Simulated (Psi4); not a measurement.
**C3H7I (1-iodopropane): PBE/def2-SVP (core potential)**

Aim: the vertical ionisation energy of C3H7I (1-iodopropane) at PBE/def2-SVP (core potential), from 2 runs. 

The calculation is run with Psi4 1.11.

5 further runs of the same task are left out: 4 that didn't finish, 1 set aside as unsound or not needed.

### 1 The system as given

The species is C3H7I (11 atoms), meant as a singlet with charge 0. SMILES: `CCCI`. The coordinates come from a PBE0-D4/def2-TZVP relaxation. This is one conformer, not always the lowest.

Bond lengths: C1–C2 1.517 Å, C2–C3 1.510 Å, C3–I4 2.153 Å, C1–H5 1.092 Å, C1–H6 1.092 Å, C1–H7 1.094 Å, C2–H8 1.094 Å, C2–H9 1.098 Å, C3–H10 1.089 Å, C3–H11 1.087 Å. Some angles: C1–C2–C3 114.5°, C2–C3–I4 113.1°, C1–C2–H8 110.4°, C1–C2–H9 109.5°, C3–C2–H8 109.5°, C3–C2–H9 106.4°, C2–C1–H5 110.9°, C2–C1–H6 111.1°, C2–C1–H7 111.1°, C2–C3–H10 112.4°.

### 2 A single-point energy at PBE/def2-SVP (core potential)

Contents of calc.dat:

```
memory 1600 mb

molecule {
  0 1
  C     -0.23659371     2.45569910    -0.25227844
  C      0.49813181    -0.18160268    -1.10057649
  C      0.25208947    -2.18357854     0.91878484
  I     -3.59652676    -2.83099871     2.06773833
  H      0.07029781     3.82631746    -1.76311447
  H     -2.22760916     2.53639040     0.28497070
  H      0.88250210     3.05077386     1.37987802
  H     -0.60112188    -0.73548141    -2.76107884
  H      2.48744650    -0.18878364    -1.69149385
  H      1.23644780    -1.67316351     2.65279753
  H      0.90498984    -4.02436076     0.27986844
  units bohr
  symmetry c1
  no_reorient
  no_com
}

set reference rks
set puream true
set e_convergence 1e-09
set d_convergence 1e-08
set scf_type pk
set dft_radial_points 99
set dft_spherical_points 590

e, wfn = energy("pbe/def2-SVP", return_wfn=True)
oeprop(wfn, "LOWDIN_CHARGES", "MULLIKEN_CHARGES", "MAYER_INDICES", title="PBE")
print_variables()
```

Run with:

```console
$ psi4 calc.dat calc.out -n 1
```

calc.out:

```text
[...]
    !!!  WARNING: ECP capability is in beta. Please check occupations closely.  !!!
[...]
  Running in c1 symmetry.
[...]
  Nuclear repulsion =  189.033418177792129
[...]
  Multiplicity = 1
[...]
  Nalpha       = 25
  Nbeta        = 25
[...]
    Number of basis functions: 103
[...]
   @RKS iter   1:  -415.42812698501842   -2.46384e+00   9.33688e-03 ADIIS/DIIS
[...]
   @RKS iter  12:  -415.96099385022535   -9.37916e-12   7.21209e-09 DIIS
[...]
    Orbital Energies [Eh]
    ---------------------
    Doubly Occupied:
       1A     -9.940916     2A     -9.909486     3A     -9.890733
       4A     -6.593599     5A     -4.664418     6A     -4.649169
       7A     -4.648882     8A     -1.801211     9A     -1.796773
      10A     -1.796520    11A     -1.784063    12A     -1.784060
      13A     -0.731892    14A     -0.650870    15A     -0.592405
      16A     -0.523019    17A     -0.421863    18A     -0.414426
      19A     -0.376850    20A     -0.335576    21A     -0.321401
      22A     -0.312293    23A     -0.288704    24A     -0.218656
      25A     -0.216159
[...]
  @RKS Final Energy:  -415.96099385022535
   => Energetics <=
    Nuclear Repulsion Energy =            189.0334181777921287
    One-Electron Energy =               -1051.8261386287915684
    Two-Electron Energy =                 487.7459040564748420
    DFT Exchange-Correlation Energy =     -40.9141774557007096
    Empirical Dispersion Energy =           0.0000000000000000
    VV10 Nonlocal Energy =                  0.0000000000000000
    Total Energy =                       -415.9609938502253499
[...]
 Multipole Moments:
 ------------------------------------------------------------------------------------
     Multipole            Electronic (a.u.)      Nuclear  (a.u.)        Total (a.u.)
 ------------------------------------------------------------------------------------
 L = 1.  Multiply by 2.5417464519 to convert [e a0] to [Debye]
 Dipole X            :         84.7376639          -84.0784506            0.6592134
 Dipole Y            :         67.6445298          -67.4401681            0.2043617
 Dipole Z            :        -47.7433839           47.4708652           -0.2725187
 Magnitude           :                                                    0.7420192
[...]
  Mulliken Charges: (a.u.)
   Center  Symbol    Alpha    Beta     Spin     Total
       1     C     3.01600  3.01600  0.00000 -0.03200
       2     C     3.01450  3.01450  0.00000 -0.02900
       3     C     3.09925  3.09925  0.00000 -0.19850
       4     I    12.53174 12.53174  0.00000 -0.06349
       5     H     0.48559  0.48559  0.00000  0.02883
       6     H     0.48000  0.48000  0.00000  0.03999
       7     H     0.48830  0.48830  0.00000  0.02340
       8     H     0.48159  0.48159  0.00000  0.03683
       9     H     0.48458  0.48458  0.00000  0.03083
      10     H     0.45972  0.45972  0.00000  0.08056
      11     H     0.45873  0.45873  0.00000  0.08254
[...]
```

Run time: 30 s. Hardware: 1 thread of Intel Xeon Platinum 8488C (Sapphire Rapids), shared host; peak memory 0.72 GiB.

### 3 The doublet cation, same level

Contents of input.inp:

```
memory 1600 mb

molecule {
  1 2
  C     -0.125200     1.299500    -0.133500
  C      0.263600    -0.096100    -0.582400
  C      0.133400    -1.155500     0.486200
  I     -1.903200    -1.498100     1.094200
  H      0.037200     2.024800    -0.933000
  H     -1.178800     1.342200     0.150800
  H      0.467000     1.614400     0.730200
  H     -0.318100    -0.389200    -1.461100
  H      1.316300    -0.099900    -0.895100
  H      0.654300    -0.885400     1.403800
  H      0.478900    -2.129600     0.148100
  units angstrom
  symmetry c1
}

set basis def2-SVP
set reference uks
set puream true
set e_convergence 1e-09
set d_convergence 1e-08
set scf_type pk
set dft_radial_points 99
set dft_spherical_points 590
set maxiter 200

result, w = energy('pbe', return_wfn=True)
oeprop(w, 'MAYER_INDICES', 'DIPOLE', 'WIBERG_LOWDIN_INDICES')
```

Run with:

```console
$ psi4 input.inp input.out -n 1
```

input.out:

```text
[...]
    !!!  WARNING: ECP capability is in beta. Please check occupations closely.  !!!
[...]
  Running in c1 symmetry.
[...]
  Nuclear repulsion =  189.033418188228637
[...]
  Multiplicity = 2
[...]
  Nalpha       = 25
  Nbeta        = 24
[...]
    Number of basis functions: 103
[...]
   @UKS iter   1:  -415.16851996041243   -2.21040e+00   8.72221e-03 ADIIS/DIIS
[...]
   @UKS iter  18:  -415.62057959278690   -3.22302e-11   8.94161e-09 DIIS
[...]
   @S^2 Observed:                7.514158165E-01
[...]
    Orbital Energies [Eh]
    ---------------------
    Alpha Occupied:
       1A    -10.158734     2A    -10.091363     3A    -10.062232
       4A     -6.885511     5A     -4.955251     6A     -4.948867
       7A     -4.934123     8A     -2.095239     9A     -2.094531
      10A     -2.082519    11A     -2.077277    12A     -2.074732
      13A     -0.950606    14A     -0.882400    15A     -0.804005
      16A     -0.714375    17A     -0.625590    18A     -0.609740
      19A     -0.570006    20A     -0.543553    21A     -0.513524
      22A     -0.497085    23A     -0.489901    24A     -0.478221
      25A     -0.469755
    Alpha Virtual:
[...]
  @UKS Final Energy:  -415.62057959278690
   => Energetics <=
    Nuclear Repulsion Energy =            189.0334181882286373
    One-Electron Energy =               -1040.0587149071143358
    Two-Electron Energy =                 476.0215839938319959
    DFT Exchange-Correlation Energy =     -40.6168668677332008
    Empirical Dispersion Energy =           0.0000000000000000
    VV10 Nonlocal Energy =                  0.0000000000000000
    Total Energy =                       -415.6205795927868962
[...]
 Multipole Moments:
 ------------------------------------------------------------------------------------
     Multipole            Electronic (a.u.)      Nuclear  (a.u.)        Total (a.u.)
 ------------------------------------------------------------------------------------
 L = 1.  Multiply by 2.5417464519 to convert [e a0] to [Debye]
 Dipole X            :        -46.5708109           47.5640787            0.9932678
 Dipole Y            :        -36.8190752           37.1044949            0.2854197
 Dipole Z            :         27.3260179          -27.7135008           -0.3874829
 Magnitude           :                                                    1.1037157
[...]
```

Run time: 63 s. Hardware: 1 thread of Intel Xeon Platinum 8488C (Sapphire Rapids), shared host; peak memory 0.73 GiB.

### 4 Summary of results

At PBE/def2-SVP (core potential):

| quantity | value |
| --- | --- |
| singlet C3H7I: total energy | -415.96099 Eh |
| singlet C3H7I: dipole moment | 1.89 D |
| singlet C3H7I: HOMO energy | -5.88 eV |
| singlet C3H7I: LUMO energy | -1.39 eV |
| singlet C3H7I: HOMO–LUMO gap | 4.50 eV |
| doublet cation: total energy | -415.62058 Eh |
| doublet cation: HOMO energy (highest over α and β) | -12.53 eV |
| doublet cation: LUMO energy (lowest over α and β) | -12.49 eV |
| doublet cation: ⟨S²⟩ | 0.751 |
| vertical ionisation energy (to the doublet cation) | 9.263 eV |

In words: Removing an electron at fixed nuclei costs 9.26 eV (214 kcal/mol). −ε(HOMO) before ionisation, 5.88 eV, is 3.38 eV below this ionisation energy. Mulliken charges (singlet C3H7I) run from -0.20 on C3 to +0.08 on H11; they depend strongly on the basis.
